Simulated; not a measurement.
Runs of the program on RaF2. It takes space group Fm-3m (No. 225, cubic). The conventional cell has a = 6.368 Å, b = 6.368 Å, c = 6.368 Å, α = 90.00°, β = 90.00°, γ = 90.00°. Ra (site symmetry m-3m) has 8 F at 2.76 Å as nearest neighbours. Around F (site symmetry -43m) lie 4 Ra at 2.76 Å.

```tsv
task	level	potentials or basis	spin	cell	k mesh	cutoff (eV)	smearing	atoms under strain	temperature	gap on the mesh (eV)	pressure (GPa)
single point	r2SCAN0+D4	NC with PseudoDojo standard (PBE files)	off	as given	5 × 5 × 5	1143	fermi-dirac 0.025 eV	-	-	8.99	-0.9
projected density of states	revPBE	built-in PAW earlier set	SOC, no magnetisation	cell strained at random at fixed volume	6 × 6 × 6	540	fermi-dirac 0.15 eV	-	-	6.05	3.7
elastic constants	PBEsol+D4	built-in PAW earlier set	collinear, ferromagnetic start	as given	5 × 5 × 5	540	gaussian 0.01 eV	clamped	-	5.96	(a)
atomic charges	PBEsol+D3(BJ)	built-in PAW earlier set	off	as given	7 × 7 × 7	540	gaussian 0.1 eV	-	-	5.96	-2.1
```

**Question.** Fill in the values left out.

**Answer.** (a) -1.7.

Caveats: odd divisions of the mesh miss points on the zone boundary, where band edges often lie, so the gap on the mesh can be too wide (some runs); spin-orbit coupling is left out, which moves the levels of the heavy elements (some runs); the PAW data sets come from PBE, with cores solved anew for the run's functional, which leaves a small shift of forces and pressure (some runs); the meta-GGA runs on potentials made for a GGA (some runs); the potentials were made for another functional, which shifts forces and pressure (some runs); the thresholds are loose for stress (some runs).

A k mesh can miss the band edges, and rows without SOC leave out spin-orbit coupling on Ra.

Time and hardware: 4 timed runs behind this (inputs of 3 atoms) took 8.4 s to 4.2 min of wall time each, on 2 threads of Arm Neoverse V1. Among them: PBEsol+D4 elastic-constant run, 11 s; r2SCAN0+D4 single point, 1.7 min. Launch command: `dft run input.yaml --threads 2 --pin off --max-ram 5120MiB --backend cpu --events-out ev --progress --plain --runs-dir out`. Each time covers all that its run computed. The hosts were shared, and the program was a development build.
